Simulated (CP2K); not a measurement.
# C4H7NSi (SMILES CC1[SiH2]C1C#N), step by step

We compute a geometry optimisation (singlet C4H7NSi, PM3), then energy and gradient (triplet C4H7NSi, PM3), then a structure relaxation (triplet C4H7NSi, PM3), then energy and gradient (singlet C4H7NSi, PM3) of C4H7NSi. 

The results are computed with CP2K 2026.2.

1 further run of the same task is left out (set aside as unsound or not needed).

## Step 1: The molecule

The species is C4H7NSi (13 atoms), meant as a singlet with charge 0. SMILES: `CC1[SiH2]C1C#N`. The shape comes from a force field and isn't a relaxed structure. The run starts from this shape.

Bond lengths: C1–C2 1.469 Å, C2–Si3 1.854 Å, C2–C4 1.528 Å, Si3–C4 1.788 Å, C4–C5 1.382 Å, C5–N6 1.176 Å, C1–H7 1.141 Å, C1–H8 1.079 Å, C1–H9 1.083 Å, C2–H10 1.107 Å, Si3–H11 1.472 Å, Si3–H12 1.542 Å, C4–H13 1.165 Å. Some angles: C1–C2–Si3 116.5°, C1–C2–C4 124.1°, Si3–C2–C4 63.0°, C2–Si3–C4 49.6°, C2–C4–Si3 67.5°, C2–C4–C5 122.6°, Si3–C4–C5 118.5°, C4–C5–N6 178.0°, C1–C2–H10 111.9°, Si3–C2–H10 114.5°.

## Step 2: A structure relaxation at PM3 (run 1)

Input file gas.inp:

```
&GLOBAL
  PROJECT gas
  RUN_TYPE GEO_OPT
  PRINT_LEVEL LOW
&END GLOBAL
&FORCE_EVAL
  METHOD QS
  &DFT
    &QS
      METHOD PM3
      EPS_DEFAULT 1.0E-10
      &SE
        &COULOMB
          CUTOFF [angstrom] 50
          RC_RANGE [angstrom] 0
        &END COULOMB
        &EXCHANGE
          CUTOFF [angstrom] 50
          RC_RANGE [angstrom] 0
        &END EXCHANGE
      &END SE
    &END QS
    &POISSON
      PERIODIC NONE
      POISSON_SOLVER ANALYTIC
    &END POISSON
    # SCF settings
    &SCF
      SCF_GUESS ATOMIC
      EPS_SCF 1.0E-06
      MAX_SCF 100
      ADDED_MOS 2
      &DIAGONALIZATION
        ALGORITHM STANDARD
      &END DIAGONALIZATION
      &MIXING
        METHOD DIRECT_P_MIXING
        ALPHA 0.4
      &END MIXING
    &END SCF
    # extra output
    &PRINT
      &MOMENTS
        PERIODIC F
        REFERENCE COM
        MAX_MOMENT 1
      &END MOMENTS
      &MULLIKEN OFF
      &END MULLIKEN
      &HIRSHFELD OFF
      &END HIRSHFELD
    &END PRINT
  &END DFT
  &SUBSYS
    &CELL
      ABC 16.7 17 15.4
      PERIODIC NONE
    &END CELL
    &COORD
      C     -1.392400    -0.670000     0.735700
      C     -0.175100     0.119300     0.503400
      Si     1.250800    -0.770900    -0.279000
      C      0.279300     0.608100    -0.870600
      C      0.907600     1.824600    -1.058500
      N      1.476200     2.844400    -1.200300
      H     -2.231800     0.084000     0.904200
      H     -1.685400    -1.233000    -0.137200
      H     -1.357900    -1.250800     1.649500
      H      0.093800     0.731600     1.385300
      H      0.865700    -2.170400    -0.523700
      H      2.478700    -0.497400     0.612800
      H     -0.489000     0.345700    -1.706800
    &END COORD
    &TOPOLOGY
      &CENTER_COORDINATES
      &END CENTER_COORDINATES
    &END TOPOLOGY
  &END SUBSYS
&END FORCE_EVAL
&MOTION
  &GEO_OPT
    OPTIMIZER LBFGS
    MAX_ITER 100
    MAX_FORCE 4.5E-04
    RMS_FORCE 3.0E-04
  &END GEO_OPT
  &PRINT
    &TRAJECTORY
      &EACH
        GEO_OPT 1
      &END EACH
    &END TRAJECTORY
    &FORCES ON
      &EACH
        GEO_OPT 1
      &END EACH
    &END FORCES
    &RESTART OFF
    &END RESTART
    &RESTART_HISTORY OFF
    &END RESTART_HISTORY
  &END PRINT
&END MOTION
```

Run with:

```console
$ OMP_NUM_THREADS=1 cp2k.psmp -i gas.inp > gas.out 2>&1
```

Log:

```text
CP2K| version string:                                       CP2K version 2026.2
[...]
 GLOBAL| Method name                                                        CP2K
[...]
 GLOBAL| Run type                                                        GEO_OPT
[...]
                             - Atoms:                                         13
[...]
                             - Spherical basis functions:                     31
[...]
 Number of electrons:                                                         32
[...]
     1 P_Mix/Diag. 0.40E+00    0.0     0.92905027       -21.1906583187 -2.12E+01
[...]
  *** SCF run converged in    18 steps ***
[...]
 ENERGY| Total FORCE_EVAL ( QS ) energy [hartree]            -29.919979799910550
[...]
 OPT| Step number                                                              1
[...]
 OPT| Total energy [hartree]                                      -29.9266849402
[...]
 OPT| Step number                                                             54
[...]
 OPT| Total energy [hartree]                                      -29.9435848454
[...]
     8 DIIS/Diag.  0.13E-06    0.0     0.00000037       -29.9435865194 -4.23E-12
  *** SCF run converged in     8 steps ***
  Core-core repulsion energy [eV]:                           2352.20704994657990
  Core Hamiltonian energy [eV]:                             -1223.65718349869735
  Two-electron integral energy [eV]:                        -3886.71258654011945
  Electronic energy [eV]:                                   -3167.01347676875730
  Total energy [eV]:                                         -814.80642682217751
  Atomic reference energy [eV]:                               816.89274218278331
  Heat of formation [kcal/mol]:                                48.11157897754818
[...]
 ENERGY| Total FORCE_EVAL ( QS ) energy [hartree]            -29.943586519428649
[...]
```

It took 4.2 s on 1 thread of Intel Xeon Platinum 8259CL at 2.50GHz (Skylake/Cascade Lake), shared host; peak memory 0.19 GiB.

Steps, from the record of the run:

| step | energy from the first frame kept (eV) | largest force (eV/Å) |
| --- | --- | --- |
| 1 | 0.0000 | 3.0591 |
| 4 | -0.2033 | 0.8372 |
| 7 | -0.3617 | 1.1343 |
| 10 | -0.4050 | 0.2770 |
| 13 | -0.4283 | 0.4496 |
| 16 | -0.4366 | 0.6068 |
| 19 | -0.4414 | 0.2331 |
| 22 | -0.4466 | 0.0878 |
| 25 | -0.4502 | 0.2336 |
| 28 | -0.4529 | 0.0724 |
| 31 | -0.4553 | 0.0910 |
| 34 | -0.4564 | 0.0841 |
| 37 | -0.4575 | 0.1125 |
| 40 | -0.4581 | 0.0375 |
| 43 | -0.4586 | 0.0498 |
| 46 | -0.4593 | 0.0548 |
| 49 | -0.4595 | 0.0771 |
| 52 | -0.4597 | 0.0269 |
| 55 | -0.4599 | 0.0210 |
| 56 | -0.4599 | 0.0210 |

After the run. Bond lengths: C1–C2 1.491 Å, C2–Si3 1.841 Å, C2–C4 1.522 Å, Si3–C4 1.846 Å, C4–C5 1.424 Å, C5–N6 1.161 Å, C1–H7 1.099 Å, C1–H8 1.099 Å, C1–H9 1.098 Å, C2–H10 1.105 Å, Si3–H11 1.484 Å, Si3–H12 1.483 Å, C4–H13 1.106 Å. Some angles: C1–C2–Si3 122.1°, C1–C2–C4 116.7°, Si3–C2–C4 65.8°, C2–Si3–C4 48.8°, C2–C4–Si3 65.4°, C2–C4–C5 116.9°, Si3–C4–C5 121.5°, C4–C5–N6 179.1°, C1–C2–H10 111.2°, Si3–C2–H10 118.5°.

## Step 3: The triplet: energy and forces at PM3 (run 2)

Input file mol.inp:

```
&GLOBAL
    PROJECT_NAME mol
    RUN_TYPE ENERGY_FORCE
    PRINT_LEVEL MEDIUM
&END GLOBAL
&FORCE_EVAL
    METHOD QS
    &DFT
        MULTIPLICITY 3
        UKS T
        &QS
            METHOD PM3
            EPS_DEFAULT 1.0E-10
            &SE
                &COULOMB
                    CUTOFF [angstrom] 50
                    RC_RANGE [angstrom] 0
                &END COULOMB
                &EXCHANGE
                    CUTOFF [angstrom] 50
                    RC_RANGE [angstrom] 0
                &END EXCHANGE
            &END SE
        &END QS
        # isolated system
        &POISSON
            PERIODIC NONE
            POISSON_SOLVER ANALYTIC
        &END POISSON
        # self-consistent field
        &SCF
            SCF_GUESS ATOMIC
            EPS_SCF 1.0E-06
            MAX_SCF 80
            ADDED_MOS 2
            &DIAGONALIZATION
                ALGORITHM STANDARD
            &END DIAGONALIZATION
            &MIXING
                METHOD DIRECT_P_MIXING
                ALPHA 0.4
            &END MIXING
        &END SCF
        # extra output
        &PRINT
            &MOMENTS
                PERIODIC F
                REFERENCE COM
                MAX_MOMENT 1
            &END MOMENTS
            &MO ON
                ENERGIES T
                OCCUPATION_NUMBERS T
                NDIGITS 6
                &EACH
                    QS_SCF 0
                &END EACH
                ADD_LAST NUMERIC
            &END MO
            &HIRSHFELD OFF
            &END HIRSHFELD
        &END PRINT
    &END DFT
    &SUBSYS
        # vacuum box
        &CELL
            ABC 16.9 17.1 15.3
            PERIODIC NONE
        &END CELL
        &COORD
            C      6.760607     7.623400     8.454447
            C      8.115182     8.227569     8.303221
            Si     9.533566     7.284483     7.604512
            C      8.518966     8.656330     6.899842
            C      9.044751     9.971927     6.754087
            N      9.476760    11.041199     6.617687
            H      5.975564     8.392320     8.469912
            H      6.520140     6.927309     7.639182
            H      6.690114     7.062930     9.395684
            H      8.315000     8.965495     9.100570
            H      9.324673     5.925405     7.047277
            H     10.902351     7.560066     8.104379
            H      7.787977     8.445768     6.096448
        &END COORD
        &TOPOLOGY
            &CENTER_COORDINATES
            &END CENTER_COORDINATES
        &END TOPOLOGY
    &END SUBSYS
    # extra output
    &PRINT
        &FORCES ON
        &END FORCES
    &END PRINT
&END FORCE_EVAL
```

Run with:

```console
$ OMP_NUM_THREADS=1 cp2k.psmp -i mol.inp > mol.out 2>&1
```

Log:

```text
CP2K| version string:                                       CP2K version 2026.2
[...]
 GLOBAL| Method name                                                        CP2K
[...]
 GLOBAL| Run type                                                   ENERGY_FORCE
[...]
                             - Atoms:                                         13
[...]
                             - Spherical basis functions:                     31
[...]
 Number of electrons:                                                         17
[...]
     1 P_Mix/Diag. 0.40E+00    0.0     0.48281604       -21.1837371017 -2.12E+01
[...]
    51 DIIS/Diag.  0.64E-06    0.0     0.00000080       -29.8276913799 -1.53E-11
  *** SCF run converged in    51 steps ***
  Core-core repulsion energy [eV]:                           2352.20712355314163
  Core Hamiltonian energy [eV]:                             -1217.66096262845713
  Two-electron integral energy [eV]:                        -3892.39784123483150
  Electronic energy [eV]:                                   -3163.85988324587333
  Total energy [eV]:                                         -811.65275969273114
  Atomic reference energy [eV]:                               816.89274218278331
  Heat of formation [kcal/mol]:                               120.83687642404426
[...]
 SE_DIPOLE| Moment [Debye]          1.76593861       3.14448746      -1.07242424
 SE_DIPOLE| Derivative [a.u.]       0.00000000       0.00000000       0.00000000
 ENERGY| Total FORCE_EVAL ( QS ) energy [hartree]            -29.827691379883227
[...]
```

Wall time 1.8 s (1 thread of Intel Xeon Platinum 8259CL at 2.50GHz (Skylake/Cascade Lake), shared host); peak memory 0.18 GiB.

## Step 4: The triplet: a structure relaxation at PM3 (run 3)

Changes to mol.inp since step 3:

```diff
@@ -1,8 +1,3 @@
-&GLOBAL
-    PROJECT_NAME mol
-    RUN_TYPE ENERGY_FORCE
-    PRINT_LEVEL MEDIUM
-&END GLOBAL
 &FORCE_EVAL
-    METHOD QS
+    METHOD QUICKSTEP
     &DFT
@@ -24,3 +19,2 @@
         &END QS
-        # isolated system
         &POISSON
@@ -29,3 +23,2 @@
         &END POISSON
-        # self-consistent field
         &SCF
@@ -43,3 +36,2 @@
         &END SCF
-        # extra output
         &PRINT
@@ -50,11 +42,4 @@
             &END MOMENTS
-            &MO ON
-                ENERGIES T
-                OCCUPATION_NUMBERS T
-                NDIGITS 6
-                &EACH
-                    QS_SCF 0
-                &END EACH
-                ADD_LAST NUMERIC
-            &END MO
+            &MULLIKEN OFF
+            &END MULLIKEN
             &HIRSHFELD OFF
@@ -64,3 +49,2 @@
     &SUBSYS
-        # vacuum box
         &CELL
@@ -89,7 +73,33 @@
     &END SUBSYS
-    # extra output
+&END FORCE_EVAL
+
+&MOTION
+    &GEO_OPT
+        OPTIMIZER LBFGS
+        MAX_ITER 100
+        MAX_FORCE 4.5E-04
+        RMS_FORCE 3.0E-04
+    &END GEO_OPT
     &PRINT
+        &TRAJECTORY
+            &EACH
+                GEO_OPT 1
+            &END EACH
+        &END TRAJECTORY
         &FORCES ON
+            &EACH
+                GEO_OPT 1
+            &END EACH
         &END FORCES
+        &RESTART OFF
+        &END RESTART
+        &RESTART_HISTORY OFF
+        &END RESTART_HISTORY
     &END PRINT
-&END FORCE_EVAL
+&END MOTION
+
+&GLOBAL
+    PROJECT mol
+    RUN_TYPE GEO_OPT
+    PRINT_LEVEL LOW
+&END GLOBAL
```

Run with:

```console
$ OMP_NUM_THREADS=1 cp2k.psmp mol.inp > mol.out
```

Log:

```text
CP2K| version string:                                       CP2K version 2026.2
[...]
 GLOBAL| Method name                                                        CP2K
[...]
 GLOBAL| Run type                                                        GEO_OPT
[...]
                             - Atoms:                                         13
[...]
                             - Spherical basis functions:                     31
[...]
 Number of electrons:                                                         17
[...]
     1 P_Mix/Diag. 0.40E+00    0.0     0.48281604       -21.1837371017 -2.12E+01
[...]
  *** SCF run converged in    51 steps ***
[...]
 ENERGY| Total FORCE_EVAL ( QS ) energy [hartree]            -29.827691379883227
[...]
 OPT| Step number                                                              1
[...]
 OPT| Total energy [hartree]                                      -29.8478628378
[...]
 OPT| Step number                                                             57
[...]
 OPT| Total energy [hartree]                                      -29.9083806385
[...]
    11 DIIS/Diag.  0.32E-06    0.0     0.00000040       -29.9083826299 -5.01E-12
  *** SCF run converged in    11 steps ***
  Core-core repulsion energy [eV]:                           2322.62746012779689
  Core Hamiltonian energy [eV]:                             -1217.78910079408615
  Two-electron integral energy [eV]:                        -3837.37367921126452
  Electronic energy [eV]:                                   -3136.47594039971864
  Total energy [eV]:                                         -813.84848027192118
  Atomic reference energy [eV]:                               816.89274218278331
  Heat of formation [kcal/mol]:                                70.20235297038430
[...]
 ENERGY| Total FORCE_EVAL ( QS ) energy [hartree]            -29.908382629934970
[...]
```

Wall time 8.4 s (1 thread of Intel Xeon Platinum 8259CL at 2.50GHz (Skylake/Cascade Lake), shared host); peak memory 0.19 GiB.

Steps, from the record of the run:

```csv
step,energy from the first frame kept (eV),largest force (eV/Å)
1,0.0000,2.6122
4,-0.4120,0.9654
7,-0.6604,2.3195
10,-1.0038,1.3888
13,-1.2519,1.1905
16,-1.3730,0.7387
19,-1.4247,0.4745
22,-1.4779,1.5798
25,-1.5103,0.5434
28,-1.5670,0.5798
31,-1.6054,0.4559
34,-1.6312,0.5993
37,-1.6391,0.1016
40,-1.6421,0.0815
43,-1.6437,0.1490
46,-1.6450,0.0638
49,-1.6458,0.0479
52,-1.6463,0.1225
55,-1.6466,0.0421
58,-1.6468,0.0159
59,-1.6468,0.0159
```

After the run. Bond lengths: C1–C2 1.465 Å, C2–C4 1.461 Å, Si3–C4 1.889 Å, C4–C5 1.440 Å, C5–N6 1.161 Å, C1–H7 1.100 Å, C1–H8 1.098 Å, C1–H9 1.099 Å, C2–H10 1.093 Å, Si3–H11 1.483 Å, Si3–H12 1.484 Å, C4–H13 1.116 Å. Some angles: C1–C2–C4 120.7°, C2–C4–Si3 104.5°, C2–C4–C5 113.1°, Si3–C4–C5 109.0°, C4–C5–N6 179.2°, C1–C2–H10 119.2°, C4–C2–H10 120.1°, C2–C1–H7 110.1°, C2–C1–H8 113.4°, C2–C1–H9 110.4°.

## Step 5: Energy and forces at PM3 (run 4)

Input file mol.inp:

```
&GLOBAL
 PROJECT_NAME mol
 RUN_TYPE ENERGY_FORCE
 PRINT_LEVEL MEDIUM
&END

&FORCE_EVAL
 METHOD QS
 &DFT
  &QS
   METHOD PM3
   EPS_DEFAULT 1.0E-10
   &SE
    &COULOMB
     CUTOFF [angstrom] 50
     RC_RANGE [angstrom] 0
    &END
    &EXCHANGE
     CUTOFF [angstrom] 50
     RC_RANGE [angstrom] 0
    &END
   &END
  &END
  &POISSON
   PERIODIC NONE
   POISSON_SOLVER ANALYTIC
  &END
  &SCF
   SCF_GUESS ATOMIC
   EPS_SCF 1.0E-06
   MAX_SCF 100
   ADDED_MOS 2
   &DIAGONALIZATION
    ALGORITHM STANDARD
   &END
   &MIXING
    METHOD DIRECT_P_MIXING
    ALPHA 0.4
   &END
  &END
  &PRINT
   &MOMENTS
    PERIODIC F
    REFERENCE COM
    MAX_MOMENT 1
   &END
   &MO ON
    ENERGIES T
    OCCUPATION_NUMBERS T
    NDIGITS 6
    &EACH
     QS_SCF 0
    &END
    ADD_LAST NUMERIC
   &END
   &HIRSHFELD OFF
   &END
  &END
 &END
 &SUBSYS
  &CELL
   ABC 17.6 16.8 15.2
   PERIODIC NONE
  &END
  &COORD
   C      6.570315     7.753522     8.423226
   C      7.702493     8.666959     8.246788
   Si     9.795770     7.247359     7.418634
   C      8.533922     8.603074     7.046632
   C      9.232715     9.833098     6.777210
   N      9.782482    10.830344     6.552350
   H      5.633046     8.324070     8.493623
   H      6.461577     7.030941     7.603192
   H      6.679296     7.185472     9.358141
   H      7.927880     9.393797     9.031873
   H      9.657001     6.059637     6.541029
   H     11.197623     7.699318     7.597964
   H      7.935086     8.323683     6.147727
  &END
  &TOPOLOGY
   &CENTER_COORDINATES
   &END
  &END
 &END
 &PRINT
  &FORCES ON
  &END
 &END
&END
```

Run with:

```console
$ OMP_NUM_THREADS=1 cp2k.psmp mol.inp > mol.out
```

Log:

```text
CP2K| version string:                                       CP2K version 2026.2
[...]
 GLOBAL| Method name                                                        CP2K
[...]
 GLOBAL| Run type                                                   ENERGY_FORCE
[...]
                             - Atoms:                                         13
[...]
                             - Spherical basis functions:                     31
[...]
 Number of electrons:                                                         32
[...]
     1 P_Mix/Diag. 0.40E+00    0.0     0.90206417       -21.2330128179 -2.12E+01
[...]
    21 DIIS/Diag.  0.20E-06    0.0     0.00000089       -29.8582469860 -6.56E-12
  *** SCF run converged in    21 steps ***
  Core-core repulsion energy [eV]:                           2322.62743725521796
  Core Hamiltonian energy [eV]:                             -1219.05893219997301
  Two-electron integral energy [eV]:                        -3832.10545014963782
  Electronic energy [eV]:                                   -3135.11165727479238
  Total energy [eV]:                                         -812.48422001957397
  Atomic reference energy [eV]:                               816.89274218278331
  Heat of formation [kcal/mol]:                               101.66294426741136
[...]
 SE_DIPOLE| Moment [Debye]          3.38829828       1.88052285      -1.04866843
 SE_DIPOLE| Derivative [a.u.]       0.00000000       0.00000000       0.00000000
 ENERGY| Total FORCE_EVAL ( QS ) energy [hartree]            -29.858246985988586
[...]
```

Run time: 1.4 s. Hardware: 1 thread of Intel Xeon Platinum 8259CL at 2.50GHz (Skylake/Cascade Lake), shared host; peak memory 0.18 GiB.

## Step 6: Summary of results

```
                                                              quantity           value
                                   run 1, PM3: total energy at the end    -29.94359 Eh
                                             run 1, PM3: dipole moment          3.76 D
                                         run 1, PM3: heat of formation   48.1 kcal/mol
                                          triplet, run 2: total energy    -29.82769 Eh
                                         triplet, run 2: dipole moment          3.76 D
                    triplet, run 2: HOMO energy (highest over α and β)        -6.59 eV
                     triplet, run 2: LUMO energy (lowest over α and β)        -3.57 eV
             triplet, run 2: heat of formation at this unrelaxed shape  120.8 kcal/mol
                              triplet, run 2: largest force on an atom      4.202 eV/Å
                               triplet, run 3: total energy at the end    -29.90838 Eh
                                         triplet, run 3: dipole moment          3.25 D
                                     triplet, run 3: heat of formation   70.2 kcal/mol
                                              run 4, PM3: total energy    -29.85825 Eh
                                             run 4, PM3: dipole moment          4.01 D
                                               run 4, PM3: HOMO energy        -7.23 eV
                                               run 4, PM3: LUMO energy        -2.29 eV
                                             run 4, PM3: HOMO–LUMO gap         4.94 eV
                 run 4, PM3: heat of formation at this unrelaxed shape  101.7 kcal/mol
                                  run 4, PM3: largest force on an atom      2.990 eV/Å
adiabatic energy of the triplet above the singlet (no zero-point term)        0.958 eV
```

In words: The adiabatic energy of the triplet above the singlet (no zero-point term) is 0.96 eV (22.1 kcal/mol). The largest force (run 4, PM3) is 2.99 eV/Å: the shape isn't a stationary point for this species at this level. The second species lost a bond as it relaxed, so this leads to another structure. The optimisation (run 1, PM3) took 55 steps. The optimisation (triplet, run 3) took 58 steps.
